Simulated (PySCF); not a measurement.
# CCSD(T)/6-31G(d) (spherical functions) run of GeF2 (SMILES [F][Ge][F])

Aim: the vertical ionisation energy of GeF2 at CCSD(T)/6-31G* (spherical functions), from 2 runs. 

The results are computed with PySCF 2.14.0.

8 further runs of the same task are left out: 6 that didn't finish, 2 set aside as unsound or not needed.

## Step 1: The structure to begin with

GeF2: 3 atoms, total charge 0, spin state singlet. SMILES: `[F][Ge][F]`. Geometry: a GFN2-xTB relaxation, a rough one for these elements and not checked as a minimum.

Bond lengths: Ge1–F2 1.800 Å, Ge1–F3 1.798 Å. Angles: F2–Ge1–F3 94.7°.

## Step 2: The energy at CCSD(T)/6-31G(d) (spherical functions)

File mol.xyz:

```xyz
3

Ge     0.004500    -0.007920    -0.812340
F      1.320810    -0.018750     0.415140
F     -1.325320     0.026670     0.397200
```

File job.py:

```python
from pyscf import gto, cc

mol = gto.Mole()
mol.atom = 'mol.xyz'
mol.charge = 0
mol.basis = '6-31g*'
mol.spin = 0
mol.verbose = 4
mol.max_memory = 40
mol.build()

mf = mol.RHF()
mf.max_cycle = 60
mf.conv_tol = 1e-08
mf.direct_scf_tol = 1e-08
mf.kernel()

mycc = cc.CCSD(mf, frozen=11)
mycc.kernel()
e_t = mycc.ccsd_t()
e_tot = mycc.e_tot + e_t
print(f'total energy: {e_tot:.8f} hartree')
```

Command:

```sh
$ OMP_NUM_THREADS=1 python job.py
```

Standard output:

```text
PySCF version 2.14.0

[INPUT] num. atoms = 3
[INPUT] num. electrons = 50
[INPUT] charge = 0
[INPUT] spin (= nelec alpha-beta = 2S) = 0
[INPUT] symmetry False subgroup None
[INPUT] Mole.unit = angstrom
[INPUT] Symbol           X                Y                Z      unit          X                Y                Z       unit  Magmom
[INPUT]  1 Ge     0.004500000000  -0.007920000000  -0.812340000000 AA    0.008503767561  -0.014966630907  -1.535100120029 Bohr   0.0
[INPUT]  2 F      1.320810000000  -0.018750000000   0.415140000000 AA    2.495969162587  -0.035432364836   0.784500903352 Bohr   0.0
[INPUT]  3 F     -1.325320000000   0.026670000000   0.397200000000 AA   -2.504491827409   0.050398995742   0.750599216677 Bohr   0.0

nuclear repulsion = 185.635829658729
number of shells = 24
number of NR pGTOs = 149
number of NR cGTOs = 60
basis = 6-31g*
ecp = {}

[... 60 lines left out ...]
converged SCF energy = -2274.01791398809
[... 1 line left out ...]
******** <class 'pyscf.cc.ccsd.CCSD'> ********
CC2 = 0
CCSD nocc = 14, nmo = 49
frozen orbitals 11
max_cycle = 50
direct = 0
conv_tol = 1e-07
conv_tol_normt = 1e-05
diis_space = 6
diis_start_cycle = 0
diis_start_energy_diff = 1e+09
Init t2, MP2 energy = -2274.60648402046  E_corr(MP2) -0.588570032368129
Init E_corr(CCSD) = -0.588570032368956
cycle = 1  E_corr(CCSD) = -0.561449679742917  dE = 0.0271203526  norm(t1,t2) = 0.0865207
cycle = 2  E_corr(CCSD) = -0.581569357397332  dE = -0.0201196777  norm(t1,t2) = 0.0305817
cycle = 3  E_corr(CCSD) = -0.579870557931729  dE = 0.00169879947  norm(t1,t2) = 0.0218979
cycle = 4  E_corr(CCSD) = -0.581903555067959  dE = -0.00203299714  norm(t1,t2) = 0.00755136
cycle = 5  E_corr(CCSD) = -0.582237172224485  dE = -0.000333617157  norm(t1,t2) = 0.00192343
cycle = 6  E_corr(CCSD) = -0.582088318471503  dE = 0.000148853753  norm(t1,t2) = 0.000893831
cycle = 7  E_corr(CCSD) = -0.582056222380288  dE = 3.20960912e-05  norm(t1,t2) = 0.000221617
cycle = 8  E_corr(CCSD) = -0.582071913206456  dE = -1.56908262e-05  norm(t1,t2) = 8.83177e-05
cycle = 9  E_corr(CCSD) = -0.582075110491838  dE = -3.19728538e-06  norm(t1,t2) = 3.59042e-05
cycle = 10  E_corr(CCSD) = -0.582074379477363  dE = 7.31014475e-07  norm(t1,t2) = 7.71845e-06
cycle = 11  E_corr(CCSD) = -0.582074509544126  dE = -1.30066763e-07  norm(t1,t2) = 3.57691e-06
cycle = 12  E_corr(CCSD) = -0.582074247901056  dE = 2.61643071e-07  norm(t1,t2) = 1.30426e-06
cycle = 13  E_corr(CCSD) = -0.582074224776101  dE = 2.31249545e-08  norm(t1,t2) = 5.46218e-07
CCSD converged
E(CCSD) = -2274.59998821287  E_corr = -0.582074224776101
CCSD(T) correction = -0.0123436095730256
total energy: -2274.61233182 hartree
```

Run time: 17 s. Hardware: 1 thread of Arm Neoverse V1, shared host; peak memory 0.19 GiB.

## Step 3: The doublet cation, same level

File job.py:

```python
from pyscf import gto, cc

system = gto.M(
    atom=[
    ('Ge', (0.004500, -0.007920, -0.812340)),
    ('F', (1.320810, -0.018750, 0.415140)),
    ('F', (-1.325320, 0.026670, 0.397200)),
],
    verbose=3,
    charge=1,
    spin=1,
    max_memory=40,
    basis='6-31g*',
)

myscf = system.UHF()
myscf.direct_scf_tol = 1e-08
myscf.max_cycle = 60
myscf.conv_tol = 1e-08
myscf.kernel()

mycc = cc.CCSD(myscf, frozen=11)
mycc.kernel()
e_t = mycc.ccsd_t()
energy = mycc.e_tot + e_t
print('E = %.10f Eh' % energy)
```

Command:

```sh
$ OMP_NUM_THREADS=1 python job.py
```

Standard output:

```text
converged SCF energy = -2273.61003308488  <S^2> = 0.7930339  2S+1 = 2.0425806
E(UCCSD) = -2274.176005325388  E_corr = -0.565972240509388
UCCSD(T) correction = -0.014354100965857
E = -2274.1903594264 Eh
```

Wall time 53 s (1 thread of Arm Neoverse V1, shared host); peak memory 0.23 GiB.

## Step 4: Outcome

Level: CCSD(T)/6-31G* (spherical functions), 11 core orbitals frozen.

```
                                                                  quantity           value
                                                singlet GeF2: total energy  -2274.61233 Eh
                        singlet GeF2: dipole moment (Hartree–Fock density)          3.19 D
                         singlet GeF2: HOMO energy (Hartree–Fock orbitals)       -11.91 eV
                         singlet GeF2: LUMO energy (Hartree–Fock orbitals)         0.31 eV
                       singlet GeF2: HOMO–LUMO gap (Hartree–Fock orbitals)        12.23 eV
                singlet GeF2: correlation energy (11 core orbitals frozen)      -594.4 mEh
                                              singlet GeF2: (T) correction      -12.34 mEh
                                               singlet GeF2: T1 diagnostic           0.017
                                              doublet cation: total energy  -2274.19036 Eh
doublet cation: HOMO energy (Hartree–Fock orbitals) (highest over α and β)       -21.93 eV
 doublet cation: LUMO energy (Hartree–Fock orbitals) (lowest over α and β)       -10.29 eV
              doublet cation: correlation energy (11 core orbitals frozen)      -580.3 mEh
                                            doublet cation: (T) correction      -14.35 mEh
                         doublet cation: ⟨S²⟩ of the reference determinant           0.793
                                             doublet cation: T1 diagnostic           0.024
                        vertical ionisation energy (to the doublet cation)       11.482 eV
```

The vertical ionisation energy comes to 11.48 eV (1108 kJ/mol). Mulliken charges (singlet GeF2) of the mean-field density run from -0.56 on F2 to +1.12 on Ge1; they depend strongly on the basis. The triples (singlet GeF2) make up 2.1 % of the correlation energy. Mulliken charges (doublet cation) of the mean-field density run from -0.36 on F3 to +1.71 on Ge1. The triples (doublet cation) make up 2.5 % of the correlation energy.
